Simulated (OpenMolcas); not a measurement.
**C2H4CoN2O2S2 (Co(NCS)2(H2O)2), step by step**

We compute a series of 11 runs (ROHF/ANO-RCC-MB, CASSCF(7,5)/ANO-RCC-VDZ, CASPT2[IPEA 0](7,5)/ANO-RCC-VDZ, PC-NEVPT2(7,5)/ANO-RCC-VDZ, MC-PDFT[trevPBE](7,5)/ANO-RCC-VDZ, SC-NEVPT2(7,5)/ANO-RCC-VDZ, CASPT2(7,5)/ANO-RCC-VDZ) of C2H4CoN2O2S2. 

Program for the calculation: OpenMolcas 26.06.

1 further run of the same task is left out (set aside as unsound or not needed).

## (1) The molecule

C2H4CoN2O2S2 has 13 atoms, charge 0, and is taken as a quartet. SMILES: `[OH2]->[Co](<-[OH2])([N]=C=S)[N]=C=S`. The shape comes from GFN2-xTB, which is rough for such elements, and wasn't checked as a minimum. This is one conformer, not always the lowest.

Bond lengths: Co1–N2 1.764 Å, N2–C3 1.184 Å, C3–S4 1.575 Å, Co1–N5 1.761 Å, N5–C6 1.183 Å, C6–S7 1.575 Å, O8–H9 0.962 Å, O8–H10 0.962 Å, O11–H12 0.963 Å, O11–H13 0.962 Å. Angles: Co1–N2–C3 176.0°, N2–Co1–N5 155.5°, N2–C3–S4 178.7°, Co1–N5–C6 174.7°, N5–C6–S7 178.6°, H9–O8–H10 107.6°, H12–O11–H13 107.7°.

## (2) A single-point energy at ROHF/ANO-RCC-MB (DKH2) (run 1)

Input file step1.inp:

```
&GATEWAY
 BASISSET
 Co.ANO-RCC-MB....
 Co1 0.489940 0.046010 0.324890 angstrom
 End of Basis
 BASISSET
 N.ANO-RCC-MB....
 N2 -0.214450 0.044860 1.941710 angstrom
 N5 1.785620 0.196720 -0.857760 angstrom
 End of Basis
 BASISSET
 C.ANO-RCC-MB....
 C3 -0.760570 0.027850 2.991600 angstrom
 C6 2.586530 0.256690 -1.726740 angstrom
 End of Basis
 BASISSET
 S.ANO-RCC-MB....
 S4 -1.517010 -0.005580 4.372440 angstrom
 S7 3.624060 0.344830 -2.908220 angstrom
 End of Basis
 BASISSET
 O.ANO-RCC-MB....
 O8 -1.083970 1.346340 -0.889530 angstrom
 O11 -0.791400 -1.747340 -0.490510 angstrom
 End of Basis
 BASISSET
 H.ANO-RCC-MB....
 H9 -0.818460 1.253790 -1.810030 angstrom
 H10 -0.993620 2.273920 -0.651960 angstrom
 H12 -1.700970 -1.491480 -0.307030 angstrom
 H13 -0.605690 -2.546610 0.011140 angstrom
 End of Basis

&SEWARD
 RELATIVISTIC
 R02E00

&SCF
 UHF
 SPIN
 4
 PRORBITALS
 0

&RASSCF
 FILEORB
 $Project.UnaOrb
 SPIN
 4
 NACTEL
 3 0 0
 INACTIVE
 51
 RAS2
 3
 OUTORBITALS
 Canonical
 ORBLISTING
 Few
```

Launch:

```bash
$ export MOLCAS_MEM=1860
$ pymolcas step1.inp > step1.log
```

Log:

```text
--- Start Module: gateway ---
[...]
--- Stop Module: gateway /rc=_RC_ALL_IS_WELL_ ---
[...]
      Basis functions           70
[...]
--- Start Module: scf ---
[...]
       Convergence after  63 Iterations
[...]
::    Total SCF energy                              -2525.5633062641
[...]
      Total spin, S                                     1.5040637757
[...]
--- Stop Module: scf /rc=_RC_ALL_IS_WELL_ ---
[...]
--- Start Module: rasscf ---
[...]
      Number of active orbitals                  3
[...]
      Spin quantum number                      1.5
[...]
      Active orbitals                            3
[...]
      Number of CSFs                             1
[...]
      Number of root(s) required                 1
[...]
      Convergence after 12 iterations
[...]
      printout of CI-coefficients larger than  0.05 for root  1
      energy=   -2525.561427
      conf/sym  111     Coeff  Weight
             1  uuu   1.00000 1.00000
      Natural orbitals and occupation numbers for root  1
      sym 1:   1.000000   1.000000   1.000000
      ************************************************************************************************************************
      *                                                    Final results                                                     *
[...]
::    RASSCF root number  1 Total energy:  -2525.56142715
[...]
      Total electronic charge=  105.000000
      Total            charge=   -0.000000
[...]
      Dipole Moment (debye):
      Origin of the operator (angstrom)=    0.5026    0.0637    0.3388
                   X= -4.2412E+00               Y= -1.8675E-01               Z= -2.5367E+00           Total=  4.9455E+00
      Quadrupole Moment (debye*angstrom):
[...]
--- Stop Module: rasscf /rc=_RC_ALL_IS_WELL_ ---
[...]
```

It took 31 s on 1 thread of Arm Neoverse V1, shared host; peak memory 0.43 GiB.

## (3) The vertical excitations at CASSCF(7,5)/ANO-RCC-VDZ (DKH2, RICD fitting, 10 states averaged) (run 2)

Input file step2.inp:

```
* C2H4CoN2O2S2 CASSCF

&GATEWAY
 BasisSet
 Co.ANO-RCC-MB....
 Co1 0.489940 0.046010 0.324890 angstrom
 End of Basis
 BasisSet
 N.ANO-RCC-MB....
 N2 -0.214450 0.044860 1.941710 angstrom
 N5 1.785620 0.196720 -0.857760 angstrom
 End of Basis
 BasisSet
 C.ANO-RCC-MB....
 C3 -0.760570 0.027850 2.991600 angstrom
 C6 2.586530 0.256690 -1.726740 angstrom
 End of Basis
 BasisSet
 S.ANO-RCC-MB....
 S4 -1.517010 -0.005580 4.372440 angstrom
 S7 3.624060 0.344830 -2.908220 angstrom
 End of Basis
 BasisSet
 O.ANO-RCC-MB....
 O8 -1.083970 1.346340 -0.889530 angstrom
 O11 -0.791400 -1.747340 -0.490510 angstrom
 End of Basis
 BasisSet
 H.ANO-RCC-MB....
 H9 -0.818460 1.253790 -1.810030 angstrom
 H10 -0.993620 2.273920 -0.651960 angstrom
 H12 -1.700970 -1.491480 -0.307030 angstrom
 H13 -0.605690 -2.546610 0.011140 angstrom
 End of Basis

&SEWARD
 Relativistic = R02E00

&RASSCF
 FileOrb = $CurrDir/step1.RasOrb
 Alter = 2
 1 35 50
 1 36 51
 Spin = 4
 Nactel = 7 0 0
 Inactive = 49
 Ras2 = 5
 CIRoot = 10 10 1
 OrbListing = Nothing
>>> COPY $Project.RunFile RUNFIL1
>>> COPY $Project.RasOrb INPORB

&GATEWAY
 BasisSet
 Co.ANO-RCC-VDZ....
 Co1 0.489940 0.046010 0.324890 angstrom
 End of Basis
 BasisSet
 N.ANO-RCC-VDZ....
 N2 -0.214450 0.044860 1.941710 angstrom
 N5 1.785620 0.196720 -0.857760 angstrom
 End of Basis
 BasisSet
 C.ANO-RCC-VDZ....
 C3 -0.760570 0.027850 2.991600 angstrom
 C6 2.586530 0.256690 -1.726740 angstrom
 End of Basis
 BasisSet
 S.ANO-RCC-VDZ....
 S4 -1.517010 -0.005580 4.372440 angstrom
 S7 3.624060 0.344830 -2.908220 angstrom
 End of Basis
 BasisSet
 O.ANO-RCC-VDZ....
 O8 -1.083970 1.346340 -0.889530 angstrom
 O11 -0.791400 -1.747340 -0.490510 angstrom
 End of Basis
 BasisSet
 H.ANO-RCC-VDZ....
 H9 -0.818460 1.253790 -1.810030 angstrom
 H10 -0.993620 2.273920 -0.651960 angstrom
 H12 -1.700970 -1.491480 -0.307030 angstrom
 H13 -0.605690 -2.546610 0.011140 angstrom
 End of Basis
 RICD

&SEWARD
 Relativistic = R02E00
>>> COPY $Project.RunFile RUNFIL2

&EXPBAS

&RASSCF
 FileOrb = $Project.ExpOrb
 Spin = 4
 Nactel = 7 0 0
 Inactive = 49
 Ras2 = 5
 CIRoot = 10 10 1
 OrbListing = Few
 OrbAppear = Compact
```

Launch:

```bash
$ export MOLCAS_MEM=1860
$ pymolcas step2.inp > step2.log
```

Log:

```text
--- Start Module: gateway ---
[...]
--- Stop Module: gateway /rc=_RC_ALL_IS_WELL_ ---
[...]
      Basis functions           70
[...]
      Number of active orbitals                  5
[...]
      Spin quantum number                      1.5
[...]
      Active orbitals                            5
[...]
      Number of CSFs                            10
[...]
      Number of root(s) required                10
[...]
      Convergence after 18 iterations
[...]
      printout of CI-coefficients larger than  0.05 for root  1
      energy=   -2525.564569
      conf/sym  11111     Coeff  Weight
             1  22uuu   0.34472 0.11883
             3  2uu2u   0.64681 0.41836
             4  2uuu2   0.19140 0.03663
             5  u22uu   0.62561 0.39139
             6  u2u2u  -0.11324 0.01282
             8  uu22u  -0.12350 0.01525
[...]
      Natural orbitals and occupation numbers for root  1
      sym 1:   1.825733   1.825733   1.174267   1.174267   1.000000
      Natural orbitals and occupation numbers for root  2
      sym 1:   1.550800   1.449200   1.550800   1.449200   1.000000
      Natural orbitals and occupation numbers for root  3
      sym 1:   1.616890   1.383110   1.616890   1.383110   1.000000
[...]
::    RASSCF root number  1 Total energy:  -2525.56456896
::    RASSCF root number  2 Total energy:  -2525.56192412
[...]
      Basis functions          115
[...]
--- Start Module: expbas ---
[...]
--- Stop Module: expbas /rc=_RC_ALL_IS_WELL_ ---
--- Start Module: rasscf ---
[...]
      Convergence after 13 iterations
[...]
      Natural orbitals and occupation numbers for root  7
      sym 1:   1.000000   1.988231   1.011769   1.011769   1.988231
      Natural orbitals and occupation numbers for root  8
      sym 1:   1.368900   1.631100   1.368900   1.631100   1.000000
      Natural orbitals and occupation numbers for root  9
      sym 1:   1.857381   1.000000   1.142619   1.142619   1.857381
      Natural orbitals and occupation numbers for root 10
      sym 1:   1.103774   1.103774   1.896226   1.000000   1.896226
      ************************************************************************************************************************
      *                                                    Final results                                                     *
[...]
::    RASSCF root number  7 Total energy:  -2525.93026730
::    RASSCF root number  8 Total energy:  -2525.88031826
::    RASSCF root number  9 Total energy:  -2525.85602050
::    RASSCF root number 10 Total energy:  -2525.84720254
[...]
      Total electronic charge=  105.000000
      Total            charge=   -0.000000
[...]
      Dipole Moment (debye):
      Origin of the operator (angstrom)=    0.5026    0.0637    0.3388
                   X= -4.1005E+00               Y= -8.8681E-02               Z= -2.3376E+00           Total=  4.7209E+00
      Quadrupole Moment (debye*angstrom):
[...]
--- Stop Module: rasscf /rc=_RC_ALL_IS_WELL_ ---
[...]
```

Run time: 45 s. Hardware: 1 thread of Arm Neoverse V1, shared host; peak memory 0.43 GiB.

The roots found:

```csv
excited state,energy (eV)
1,0.062
2,0.268
3,0.373
4,0.469
5,0.527
6,0.745
7,2.104
8,2.765
9,3.005
```

Runs 3 to 7 aren't shown in full; the table further down has their settings and results.

## (4) The doublet: a single-point energy at SC-NEVPT2(7,5)/ANO-RCC-VDZ (DKH2, RICD fitting, pt2 variant SC-NEVPT2) (run 8)

Input file step8.input:

```
&gateway
 basisset
 Co.ANO-RCC-VDZ....
 Co1 0.489940 0.046010 0.324890 angstrom
 End of Basis
 basisset
 N.ANO-RCC-VDZ....
 N2 -0.214450 0.044860 1.941710 angstrom
 N5 1.785620 0.196720 -0.857760 angstrom
 End of Basis
 basisset
 C.ANO-RCC-VDZ....
 C3 -0.760570 0.027850 2.991600 angstrom
 C6 2.586530 0.256690 -1.726740 angstrom
 End of Basis
 basisset
 S.ANO-RCC-VDZ....
 S4 -1.517010 -0.005580 4.372440 angstrom
 S7 3.624060 0.344830 -2.908220 angstrom
 End of Basis
 basisset
 O.ANO-RCC-VDZ....
 O8 -1.083970 1.346340 -0.889530 angstrom
 O11 -0.791400 -1.747340 -0.490510 angstrom
 End of Basis
 basisset
 H.ANO-RCC-VDZ....
 H9 -0.818460 1.253790 -1.810030 angstrom
 H10 -0.993620 2.273920 -0.651960 angstrom
 H12 -1.700970 -1.491480 -0.307030 angstrom
 H13 -0.605690 -2.546610 0.011140 angstrom
 End of Basis
 ricd

&seward
 relativistic=R02E00

&rasscf
 fileorb=$CurrDir/step2.RasOrb
 spin=2
 nactel=7 0 0
 inactive=49
 ras2=5
 orblisting=Few
 orbappear=Compact

&caspt2
 sc-nevpt2
```

Launch:

```bash
$ export MOLCAS_MEM=1860
$ pymolcas step8.input > step8.log
```

Log:

```text
--- Start Module: gateway ---
[...]
--- Stop Module: gateway /rc=_RC_ALL_IS_WELL_ ---
[...]
      Basis functions          115
[...]
--- Start Module: rasscf ---
[...]
      Number of active orbitals                  5
[...]
      Spin quantum number                      0.5
[...]
      Active orbitals                            5
[...]
      Number of CSFs                            40
[...]
      Number of root(s) required                 1
[...]
      Convergence after 17 iterations
[...]
      printout of CI-coefficients larger than  0.05 for root  1
      energy=   -2525.887954
      conf/sym  11111     Coeff  Weight
             4  22udu  -0.06913 0.00478
             7  2u220  -0.94826 0.89920
            10  2u202   0.12223 0.01494
            16  220u2   0.06729 0.00453
            20  u2du2   0.11868 0.01408
            26  022u2  -0.06810 0.00464
[...]
      Natural orbitals and occupation numbers for root  1
      sym 1:   1.916637   1.036820   1.917434   1.933325   0.195784
      ************************************************************************************************************************
      *                                                    Final results                                                     *
[...]
::    RASSCF root number  1 Total energy:  -2525.88795352
[...]
      Total electronic charge=  105.000000
      Total            charge=   -0.000000
[...]
      Dipole Moment (debye):
      Origin of the operator (angstrom)=    0.5026    0.0637    0.3388
                   X= -3.9990E+00               Y= -6.6160E-02               Z= -2.2988E+00           Total=  4.6131E+00
      Quadrupole Moment (debye*angstrom):
[...]
--- Stop Module: rasscf /rc=_RC_ALL_IS_WELL_ ---
[...]
--- Start Module: caspt2 ---
[...]
      E2 (Variational):          -1.0315088131
[...]
      E2 (Variational):          -1.0314714332
      Total energy:           -2526.9194249501
[...]
      Reference weight:           0.72395
[...]
::    SC-NEVPT2 Root  1     Total energy:  -2526.91942495
[...]
--- Stop Module: caspt2 /rc=_RC_ALL_IS_WELL_ ---
[...]
```

It took 18 s on 1 thread of Arm Neoverse V1, shared host; peak memory 0.16 GiB.

Runs 9 to 10 aren't shown in full; the table further down has their settings and results.

## (5) The vertical excitations at CASPT2(7,5)/ANO-RCC-VDZ (DKH2, RICD fitting, ipea shift 0.25 Eh, pt2 variant MS, real shift 0.3 Eh, 3 states averaged) (run 11)

Input file step11.inp:

```
&gateway
  basisset
  Co.ANO-RCC-VDZ....
  Co1 0.489940 0.046010 0.324890 angstrom
  End of Basis
  basisset
  N.ANO-RCC-VDZ....
  N2 -0.214450 0.044860 1.941710 angstrom
  N5 1.785620 0.196720 -0.857760 angstrom
  End of Basis
  basisset
  C.ANO-RCC-VDZ....
  C3 -0.760570 0.027850 2.991600 angstrom
  C6 2.586530 0.256690 -1.726740 angstrom
  End of Basis
  basisset
  S.ANO-RCC-VDZ....
  S4 -1.517010 -0.005580 4.372440 angstrom
  S7 3.624060 0.344830 -2.908220 angstrom
  End of Basis
  basisset
  O.ANO-RCC-VDZ....
  O8 -1.083970 1.346340 -0.889530 angstrom
  O11 -0.791400 -1.747340 -0.490510 angstrom
  End of Basis
  basisset
  H.ANO-RCC-VDZ....
  H9 -0.818460 1.253790 -1.810030 angstrom
  H10 -0.993620 2.273920 -0.651960 angstrom
  H12 -1.700970 -1.491480 -0.307030 angstrom
  H13 -0.605690 -2.546610 0.011140 angstrom
  End of Basis
  ricd

&seward
  relativistic=R02E00

&rasscf
  fileorb=$CurrDir/step2.RasOrb
  spin=4
  nactel=7 0 0
  inactive=49
  ras2=5
  ciroot=3 3 1
  orblisting=Few
  orbappear=Compact

&caspt2
  multistate=all
  ipea=0.25
  shift=0.3
```

Launch:

```bash
$ export MOLCAS_MEM=1860
$ pymolcas step11.inp > step11.log
```

Log:

```text
--- Start Module: gateway ---
[...]
--- Stop Module: gateway /rc=_RC_ALL_IS_WELL_ ---
[...]
      Basis functions          115
[...]
--- Start Module: rasscf ---
[...]
      Number of active orbitals                  5
[...]
      Spin quantum number                      1.5
[...]
      Active orbitals                            5
[...]
      Number of CSFs                            10
[...]
      Number of root(s) required                 3
[...]
      Convergence after 14 iterations
[...]
      printout of CI-coefficients larger than  0.05 for root  1
      energy=   -2525.958837
      conf/sym  11111     Coeff  Weight
             3  2uu2u   0.90540 0.81974
             5  u22uu   0.40788 0.16636
            10  uuu22  -0.11325 0.01283
[...]
      Natural orbitals and occupation numbers for root  1
      sym 1:   1.832639   1.167361   1.167361   1.832639   1.000000
      Natural orbitals and occupation numbers for root  2
      sym 1:   1.585667   1.414333   1.585667   1.414333   1.000000
      Natural orbitals and occupation numbers for root  3
      sym 1:   1.386316   1.386316   1.613684   1.613684   1.000000
      ************************************************************************************************************************
      *                                                    Final results                                                     *
[...]
::    RASSCF root number  1 Total energy:  -2525.95883658
::    RASSCF root number  2 Total energy:  -2525.95608828
[...]
      Total electronic charge=  105.000000
      Total            charge=   -0.000000
[...]
      Dipole Moment (debye):
      Origin of the operator (angstrom)=    0.5026    0.0637    0.3388
                   X= -4.0206E+00               Y= -7.3502E-02               Z= -2.2890E+00           Total=  4.6271E+00
      Quadrupole Moment (debye*angstrom):
[...]
--- Stop Module: rasscf /rc=_RC_ALL_IS_WELL_ ---
[...]
--- Start Module: caspt2 ---
[...]
::    CASPT2 Root  3     Total energy:  -2526.99121905
[...]
::    MS-CASPT2 Root  1     Total energy:  -2527.00098892
::    MS-CASPT2 Root  2     Total energy:  -2526.99909058
::    MS-CASPT2 Root  3     Total energy:  -2526.99121821
[...]
--- Stop Module: caspt2 /rc=_RC_ALL_IS_WELL_ ---
[...]
```

Run time: 30 s. Hardware: 1 thread of Arm Neoverse V1, shared host; peak memory 0.16 GiB.

The roots found:

```csv
excited state,energy (eV)
1,0.052
2,0.266
```

## (6) Overview of the runs

| run | level | integral approximation | task | partner | energy (Eh) | dipole moment (D) of the reference | wall time |
| --- | --- | --- | --- | --- | --- | --- | --- |
| 1 | ROHF/ANO-RCC-MB (DKH2) | none | energy | base | -2525.561427 | 4.95 | 31 s |
| 2 | CASSCF(7,5)/ANO-RCC-VDZ (DKH2, RICD fitting, 10 states averaged) | RICD | excited | base | -2525.957634 | 4.66 | 45 s |
| 3 | CASSCF(7,5)/ANO-RCC-VDZ (DKH2, RICD fitting, multiplet size 4, 10 states averaged, second multiplicity 2, second roots 5) | RICD | magnetism | base | -2525.957634 | – | 31 s |
| 4 | CASPT2[IPEA 0](7,5)/ANO-RCC-VDZ (DKH2, RICD fitting, ipea shift 0 Eh, multiplet size 4, pt2 variant SS, 10 states averaged) | RICD | magnetism | base | -2527.024678 | – | 1.8 min |
| 5 | PC-NEVPT2(7,5)/ANO-RCC-VDZ (DKH2, RICD fitting, pt2 variant QD-PC-NEVPT2, 10 states averaged) | RICD | excited | base | -2526.979916 | 4.66 | 36 s |
| 6 | MC-PDFT[trevPBE](7,5)/ANO-RCC-VDZ (DKH2, RICD fitting, 10 states averaged) | RICD | excited | base | -2530.231267 | 4.66 | 43 s |
| 7 | CASPT2[IPEA 0](7,5)/ANO-RCC-VDZ (DKH2, RICD fitting, ipea shift 0 Eh, pt2 variant SS) | RICD | energy | other spin | -2526.948563 | 4.61 | 21 s |
| 8 | SC-NEVPT2(7,5)/ANO-RCC-VDZ (DKH2, RICD fitting, pt2 variant SC-NEVPT2) | RICD | energy | other spin | -2526.919425 | 4.61 | 18 s |
| 9 | CASPT2[IPEA 0](7,5)/ANO-RCC-VDZ (DKH2, RICD fitting, ipea shift 0 Eh, pt2 variant SS) | RICD | energy | base | -2527.021966 | 4.68 | 19 s |
| 10 | SC-NEVPT2(7,5)/ANO-RCC-VDZ (DKH2, RICD fitting, pt2 variant SC-NEVPT2) | RICD | energy | base | -2526.978775 | 4.68 | 16 s |
| 11 | CASPT2(7,5)/ANO-RCC-VDZ (DKH2, RICD fitting, ipea shift 0.25 Eh, pt2 variant MS, real shift 0.3 Eh, 3 states averaged) | RICD | excited | base | -2527.000989 | 4.67 | 30 s |

## (7) Outcome

```
                                                                          quantity           value
                  run 11, CASPT2(7,5)/ANO-RCC-VDZ: energy of the lowest of 3 roots  -2527.00099 Eh
                   run 11, CASPT2(7,5)/ANO-RCC-VDZ: dipole moment (CASSCF density)          4.67 D
run 11, CASPT2(7,5)/ANO-RCC-VDZ: lowest excitation energy within this active space         0.05 eV
 vertical energy of the doublet above the quartet, CASPT2[IPEA 0](7,5)/ANO-RCC-VDZ        1.997 eV
      vertical energy of the doublet above the quartet, SC-NEVPT2(7,5)/ANO-RCC-VDZ        1.615 eV
```

What this shows: At CASPT2[IPEA 0](7,5)/ANO-RCC-VDZ: at this shape the doublet lies 2.00 eV (46 kcal/mol) above the quartet. At SC-NEVPT2(7,5)/ANO-RCC-VDZ: at this shape the doublet lies 1.61 eV (37 kcal/mol) above the quartet. In run 1 the basis is minimal, so the values are rough. All runs together took 6.7 min, the longest 1.8 min.
